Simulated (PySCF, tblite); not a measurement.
# C5H8F2GeO: geometry, infrared bands and NMR shifts

What infrared bands and NMR shifts should C5H8F2GeO (`CC1=[CH][Ge]([F])([F])[O]CC1`) show?

Programs: tblite 0.8.0 and PySCF 2.14.0, with density-fitted response routines of our own. Each step states its level of theory. These are calculated values for one molecule in the gas phase, unless marked as measured. Atoms are numbered from 0 throughout.

### 1 The starting structure

17 atoms, charge 0, multiplicity 1; geometry from: force field or distance geometry start.

Bonds of the start (Å): C0–C1 1.49, C1–C2 1.35, C2–Ge3 1.93, Ge3–F4 1.71, Ge3–F5 1.76, Ge3–O6 1.81, O6–C7 1.38, C7–C8 1.45, C8–C1 1.47, C0–H9 1.11, C0–H10 1.13, C0–H11 1.12, C2–H12 1.11, C7–H13 1.14, C7–H14 1.12, C8–H15 1.14, C8–H16 1.13.

### 2 Relaxing the molecule with GFN2-xTB

The job: settings as JSON, then the geometry in Å.

```
{"job": {"kind": "relax", "xc": "GFN2-xTB", "basis": "xTB"}, "charge": 0, "multiplicity": 1}
C     -2.214900     0.730100     0.251600
C     -0.791000     0.364300     0.036800
C      0.184700     1.285700    -0.058800
Ge     2.030500     0.789300    -0.337200
F      2.912500     1.875900    -1.311700
F      2.686700     0.535700     1.272000
O      1.855500    -0.878000    -1.030300
C      0.994400    -1.464300    -0.126700
C     -0.391500    -1.044700    -0.040300
H     -2.423700     1.156600     1.259500
H     -2.559100     1.497400    -0.504600
H     -2.872800    -0.161700     0.106200
H     -0.100600     2.359100     0.011400
H      0.981800    -2.566500    -0.410400
H      1.518500    -1.444300     0.867300
H     -0.842600    -1.519300     0.895400
H     -0.975400    -1.503300    -0.889900
```

The run is started by

```console
OMP_NUM_THREADS=1 python probes_run.py task.json out
```

The driver reads the jobs from task.json and runs them one after another.

Log:

```text
step      E/eV     max force
  0    -824.42313    4.068
  1    -824.82962    0.946
  2    -824.87466    0.588
  3    -824.91073    0.430
  4    -824.94726    0.500
  5    -824.97818    0.550
  6    -825.00445    0.419
  7    -825.02112    0.335
  8    -825.03240    0.310
  9    -825.04150    0.277
 10    -825.05130    0.325
 11    -825.06075    0.302
 12    -825.06866    0.218
 13    -825.07534    0.198
 14    -825.08063    0.200
 15    -825.08441    0.174
 16    -825.08792    0.154
 17    -825.09164    0.152
 18    -825.09531    0.173
 19    -825.09893    0.178
 20    -825.10283    0.164
 21    -825.10751    0.205
 22    -825.11316    0.192
 23    -825.11886    0.205
 24    -825.12369    0.216
 25    -825.12827    0.175
 26    -825.13383    0.222
 27    -825.14077    0.260
 28    -825.14890    0.325
 29    -825.15747    0.288
 30    -825.16485    0.205
 31    -825.17024    0.226
 32    -825.17466    0.192
 33    -825.17905    0.200
 34    -825.18163    0.271
 35    -825.18672    0.157
 36    -825.18981    0.134
 37    -825.19224    0.109
 38    -825.19389    0.096
 39    -825.19623    0.140
 40    -825.19869    0.163
 41    -825.20154    0.147
 42    -825.20469    0.169
 43    -825.20848    0.127
 44    -825.21219    0.142
 45    -825.21496    0.101
 46    -825.21675    0.109
 47    -825.21800    0.101
 48    -825.21824    0.127
 49    -825.21965    0.077
 50    -825.22040    0.063
 51    -825.22221    0.078
 52    -825.22364    0.104
 53    -825.22551    0.100
 54    -825.22678    0.081
 55    -825.22804    0.077
 56    -825.22909    0.074
 57    -825.23038    0.100
 58    -825.23155    0.090
 59    -825.23242    0.056
 60    -825.23310    0.057
 61    -825.23384    0.068
 62    -825.23471    0.096
 63    -825.23560    0.087
 64    -825.23629    0.053
 65    -825.23678    0.048
 66    -825.23720    0.045
 67    -825.23770    0.058
 68    -825.23830    0.059
 69    -825.23895    0.071
 70    -825.23960    0.083
 71    -825.24031    0.086
 72    -825.24133    0.082
 73    -825.24349    0.104
 74    -825.24646    0.161
 75    -825.24935    0.140
 76    -825.25127    0.209
 77    -825.25494    0.174
 78    -825.25834    0.154
 79    -825.26269    0.356
 80    -825.26350    0.164
 81    -825.26683    0.066
 82    -825.26799    0.148
 83    -825.26912    0.156
 84    -825.27157    0.093
 85    -825.27307    0.069
 86    -825.27504    0.080
 87    -825.27641    0.089
 88    -825.27705    0.116
 89    -825.27789    0.074
 90    -825.27836    0.052
 91    -825.27875    0.032
 92    -825.27907    0.047
 93    -825.27943    0.047
 94    -825.27971    0.047
 95    -825.27999    0.057
 96    -825.28035    0.065
 97    -825.28085    0.068
 98    -825.28138    0.059
 99    -825.28187    0.046
100    -825.28230    0.048
101    -825.28273    0.044
102    -825.28324    0.056
103    -825.28385    0.066
104    -825.28449    0.070
105    -825.28521    0.058
106    -825.28598    0.066
107    -825.28664    0.059
108    -825.28710    0.044
109    -825.28756    0.048
110    -825.28798    0.045
111    -825.28842    0.045
112    -825.28883    0.037
113    -825.28911    0.034
114    -825.28929    0.026
115    -825.28944    0.025
116    -825.28959    0.019
117    -825.28973    0.016
118    -825.28982    0.017
119    -825.28987    0.012
120    -825.28989    0.012
121    -825.28991    0.014
122    -825.28993    0.012
123    -825.28995    0.011
124    -825.28997    0.009
```

Relaxation path: (not every step is listed)

```
step  energy from step 0 (eV)  largest force (eV/Å)
   0                   0.0000                4.0682
   1                  -0.4065                0.9457
   2                  -0.4515                0.5881
   3                  -0.4876                0.4296
   4                  -0.5241                0.4997
   5                  -0.5550                0.5498
   6                  -0.5813                0.4187
   7                  -0.5980                0.3351
   8                  -0.6093                0.3096
  19                  -0.6758                0.1782
  30                  -0.7417                0.2047
  41                  -0.7784                0.1470
  52                  -0.8005                0.1035
  63                  -0.8125                0.0872
  74                  -0.8233                0.1606
  85                  -0.8499                0.0692
  96                  -0.8572                0.0647
 107                  -0.8635                0.0592
 118                  -0.8667                0.0166
 119                  -0.8667                0.0116
 120                  -0.8668                0.0120
 121                  -0.8668                0.0140
 122                  -0.8668                0.0124
 123                  -0.8668                0.0112
 124                  -0.8668                0.0095
```

Close pairs (by a distance rule), those that changed most:

```
  bond  before (Å)  after (Å)  change (Å)
 C7–C8       1.451      1.533      +0.083
Ge3–O6       1.814      1.748      -0.066
C8–H15       1.142      1.091      -0.051
C0–H10       1.131      1.086      -0.045
C7–H13       1.138      1.094      -0.044
 C1–C8       1.467      1.506      +0.040
 O6–C7       1.379      1.418      +0.039
C2–H12       1.113      1.078      -0.035
```

The end geometry stands in the next job.

### 3 Harmonic vibrations with GFN2-xTB

The job: settings as JSON, then the geometry in Å.

```
{"job": {"kind": "ir", "xc": "GFN2-xTB", "basis": "xTB"}, "charge": 0, "multiplicity": 1}
C     -2.192428     0.649989     0.381454
C     -0.768223     0.377658     0.016282
C      0.142280     1.351710    -0.010026
Ge     1.984698     0.840285    -0.392390
F      2.671748     1.155512    -1.951336
F      3.232814     1.539203     0.595932
O      2.026218    -0.898696    -0.218999
C      0.869494    -1.551257     0.279068
C     -0.439361    -1.048206    -0.341012
H     -2.452827     0.096723     1.283379
H     -2.363989     1.708398     0.555797
H     -2.850182     0.308327    -0.416538
H     -0.101373     2.368370     0.251296
H      1.002864    -2.610449     0.037832
H      0.822779    -1.444994     1.369227
H     -1.247513    -1.707821    -0.021681
H     -0.343999    -1.122724    -1.428194
```

Log:

```text
mode    cm-1     km/mol
  1      43.4      0.06
  2      66.1      1.89
  3     142.6      6.50
  4     158.6      3.33
  5     164.6     22.27
  6     176.5     16.85
  7     212.3      5.59
  8     235.5     19.66
  9     274.7     18.30
 10     323.8      4.95
 11     365.3      3.24
 12     434.3     10.52
 13     472.5    141.80
 14     482.0    127.71
 15     515.6     92.84
 16     563.9     65.24
 17     687.7     21.31
 18     761.8     40.39
 19     819.8      1.29
 20     885.6     21.53
 21     988.9      4.33
 22    1002.6      8.00
 23    1020.6      3.35
 24    1055.4     34.90
 25    1074.0     33.74
 26    1112.6     23.08
 27    1173.7      8.81
 28    1229.3      1.86
 29    1247.9      4.67
 30    1322.1     14.40
 31    1336.0      3.68
 32    1391.5     15.10
 33    1444.1     11.50
 34    1465.6      8.11
 35    1467.7     10.81
 36    1475.9      0.54
 37    1649.8     72.58
 38    2901.6     40.27
 39    2938.4     33.02
 40    2954.2     15.38
 41    2994.1     18.95
 42    3008.3     11.57
 43    3022.6     12.85
 44    3056.2     16.69
 45    3080.9     12.54
```

Which atoms move in the most intense modes:

```
cm⁻¹  km/mol                                atoms
 472   141.8  F5 36 %, Ge3 18 %, F4 15 %, C1 12 %
 482   127.7           F4 51 %, Ge3 23 %, F5 23 %
 516    92.8                    O6 48 %, Ge3 18 %
 564    65.2            O6 23 %, C1 18 %, C7 11 %
 762    40.4                    H12 77 %, C2 14 %
1055    34.9                     C7 18 %, C8 10 %
1650    72.6                     C1 59 %, C2 35 %
2902    40.3                             H14 88 %
```

### 4 NMR shieldings: PBE0/pcSseg-1

Same as in step 3 but for these lines:

```diff
@@ -1,2 +1,2 @@
-{"job": {"kind": "ir", "xc": "GFN2-xTB", "basis": "xTB"}, "charge": 0, "multiplicity": 1}
+{"job": {"kind": "nmr", "xc": "PBE0", "basis": "pcSseg-1"}, "charge": 0, "multiplicity": 1}
 C     -2.192428     0.649989     0.381454
```

Method: GIAO PBE0/pcSseg-1 NMR shielding, non-relativistic, gas phase.

Log:

```text
coarse grid: 68872 points
cycle   1  E = -2546.0823226570  dE =  4.701e-01  |g| = 1.366e+00  |ddm| = 4.046e+00
cycle   2  E = -2545.7451225070  dE =  3.372e-01  |g| = 2.011e+00  |ddm| = 2.047e+00
cycle   3  E = -2546.3089870971  dE = -5.639e-01  |g| = 2.137e-01  |ddm| = 1.399e+00
cycle   4  E = -2546.3160824539  dE = -7.095e-03  |g| = 9.612e-02  |ddm| = 2.325e-01
cycle   5  E = -2546.3178027733  dE = -1.720e-03  |g| = 2.379e-02  |ddm| = 8.450e-02
cycle   6  E = -2546.3179112913  dE = -1.085e-04  |g| = 5.895e-03  |ddm| = 2.103e-02
cycle   7  E = -2546.3179185804  dE = -7.289e-06  |g| = 1.462e-03  |ddm| = 6.438e-03
final grid: 146472 points
cycle   8  E = -2546.3178678678  dE =  4.214e-07  |g| = 2.091e-03  |ddm| = 3.728e-03
cycle   9  E = -2546.3178663816  dE =  1.486e-06  |g| = 3.260e-03  |ddm| = 4.650e-03
cycle  10  E = -2546.3178688905  dE = -2.509e-06  |g| = 3.308e-04  |ddm| = 2.866e-03
cycle  11  E = -2546.3178689174  dE = -2.690e-08  |g| = 3.380e-05  |ddm| = 2.982e-04
cycle  12  E = -2546.3178689175  dE = -1.892e-10  |g| = 9.767e-06  |ddm| = 3.320e-05
converged SCF energy = -2546.3178689175

GIAO shielding tensors (ppm)
atom      isotropic    diamagn.    paramagn.     s11        s22        s33       span
  0 C      154.621     246.140     -91.519    132.984    145.699    185.178     52.194
  1 C        9.633     262.341    -252.708   -112.932    -13.787    155.618    268.550
  2 C       70.333     260.549    -190.216    -17.256     81.452    146.802    164.059
  3 Ge    1363.782    2756.014   -1392.232   1310.325   1359.613   1421.409    111.084
  4 F      334.177     476.418    -142.240    263.609    329.015    409.908    146.298
  5 F      327.639     475.777    -148.138    265.265    314.743    402.909    137.645
  6 O      259.544     403.132    -143.588    183.519    278.341    316.771    133.252
  7 C      116.585     244.228    -127.643     87.885    106.242    155.629     67.745
  8 C      147.553     250.608    -103.056    136.812    150.188    155.658     18.847
  9 H       29.516      29.085       0.430     25.946     27.913     34.687      8.741
 10 H       29.708      29.579       0.129     25.695     28.642     34.787      9.092
 11 H       29.537      28.572       0.964     25.767     27.880     34.963      9.196
 12 H       26.011      32.971      -6.960     23.005     26.912     28.115      5.111
 13 H       27.299      28.645      -1.347     21.364     26.910     33.622     12.259
 14 H       27.379      30.752      -3.373     22.368     26.525     33.245     10.877
 15 H       29.899      32.296      -2.397     25.209     29.469     35.020      9.812
 16 H       29.044      31.386      -2.343     26.128     27.307     33.696      7.568
```

Wall time 81 s (1 thread of Arm Neoverse N1, shared host); peak memory 0.89 GiB.

The references, computed at this level on geometries of the same kind, shield at (ppm): ¹H TMS 31.72, ¹³C TMS 186.9, ¹⁹F CFCl3 170.9, ¹⁷O H2O 336.1, ⁷³Ge GeMe4 1331. Their shielding less the atom's gives the shift. The references are single molecules in the gas phase, so shifts against H2O, NH3, PH3, H3PO4 or CFCl3 are not on the usual liquid scales and can be off by tens of ppm. Atoms listed in one row are averaged.

```
       atoms                                          environment  σ (ppm)  δ (ppm)
          C1                      fully substituted alkene carbon      9.6    177.3
          C2                                            alkene CH     70.3    116.6
          C7                                  sp3 CH2 bonded to O    116.6     70.3
          C8                                      allylic sp3 CH2    147.6     39.4
          C0                                allylic methyl carbon    154.6     32.3
         H12                             hydrogen on an alkene CH    26.01     5.71
    H13, H14                   hydrogen on an sp3 CH2 bonded to O    27.34     4.38
    H15, H16                       hydrogen on an allylic sp3 CH2    29.47     2.25
H9, H10, H11                 hydrogen on an allylic methyl carbon    29.59     2.13
         Ge3  germanium bonded to C, 2 F, O, in a 6-membered ring     1364      -33
      F4, F5                                fluorine bonded to Ge    330.9   -160.0
          O6         oxygen bonded to C, Ge, in a 6-membered ring    259.5     76.5
```

The run also stored atomic charges by several schemes (e):

```
 atoms  Mulliken    IAO  Hirshfeld  ESP fit
    C0     -0.14  -0.42      -0.11    -0.54
    C1     -0.34   0.08       0.04     0.47
    C2     -0.39  -0.48      -0.15    -0.78
   Ge3      1.59   1.56       0.61     1.22
F4, F5     -0.48  -0.51      -0.25    -0.38
    O6     -0.71  -0.61      -0.24    -0.54
    C7      0.12  -0.04       0.01     0.18
    C8     -0.20  -0.30      -0.07    -0.35
```

Mayer bond orders: C0–C1 1.08, C1–C2 1.79, C2–Ge3 0.91, Ge3–F4 0.83, Ge3–F5 0.83, Ge3–O6 0.84, O6–C7 0.89, C7–C8 1.05, C8–C1 1.02.

Ring of atoms C1, C2, Ge3, O6, C7, C8: NICS(0) -1.2, NICS(1) -1.6, NICS(1)zz 3.7 ppm (means of both faces).

### 5 Summary of results

| quantity | value |
| --- | --- |
| strongest single infrared mode (GFN2-xTB) | 472 cm⁻¹, 142 km/mol |
| zero-point energy (GFN2-xTB) | 76.1 kcal/mol |
| ¹³C shifts against TMS (PBE0/pcSseg-1) | 177.3, 116.6, 70.3, 39.4, 32.3 ppm |
| ¹H shifts against TMS (PBE0/pcSseg-1, means over atoms taken as alike) | 5.71, 4.38, 2.25, 2.13 ppm |
| ⁷³Ge shifts against GeMe4 (PBE0/pcSseg-1) | -33 ppm |
| ¹⁹F shifts against CFCl3 (PBE0/pcSseg-1, means over atoms taken as alike) | -160.0 ppm |
| ¹⁷O shifts against H2O (PBE0/pcSseg-1) | 76.5 ppm |

In words: The optimisation took 124 steps and gained 0.867 eV; among the close pairs (by a distance rule), C7–C8 changed most, from 1.451 to 1.533 Å. No mode is imaginary among the 45: a minimum at this level. The strongest single mode, at 472 cm⁻¹, is spread over several atoms, F5, Ge3, F4, C1 among them. Unscaled tight-binding wavenumbers are off by several per cent, some by more. Its intensities can rank the bands wrongly. The most deshielded hydrogen is H12 (hydrogen on an alkene CH), at 5.71 ppm: a vinylic proton, deshielded by the sp2 carbon and the C=C anisotropy. At PBE0/pcSseg-1: Shielding is most anisotropic at C1 (span 269 ppm, paramagnetic term -253 ppm). Spin-orbit coupling is left out, which matters for shieldings and couplings at and beside the heavy atoms.
